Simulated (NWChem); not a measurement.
Species: C$_{2}$H$_{7}$O$_{2}$ cation; SMILES OCC[OH2+]

```xyz
11

O     -0.6346    -1.1299    -0.1737
C      0.6989    -0.7707     0.1827
C      0.7464     0.7089    -0.1878
O     -0.6123     1.1417     0.1514
H     -0.9476    -1.9328     0.2674
H      0.8712    -0.9194     1.2605
H      1.4421    -1.3419    -0.3920
H      1.4619     1.2890     0.4065
H      0.9049     0.8667    -1.2637
H     -1.0981     0.1861     0.0239
H     -0.9678     1.8600    -0.4000
```
Atoms are numbered in this order, from 1.

Computed with NWChem. Coordinates come from a PBE0/def2-SVP optimisation. Level: PBE0/def2-SVP with COSMO at NWChem's default radii, gas-phase geometry; the question gives the dielectric constant. Reactions with the solvent are ignored.

Question: Estimate the computed values for dielectric constant 46.7. Quantities: electrostatic solvation energy (kcal/mol).

Answer: 
- electrostatic solvation energy (kcal/mol) = -66.1
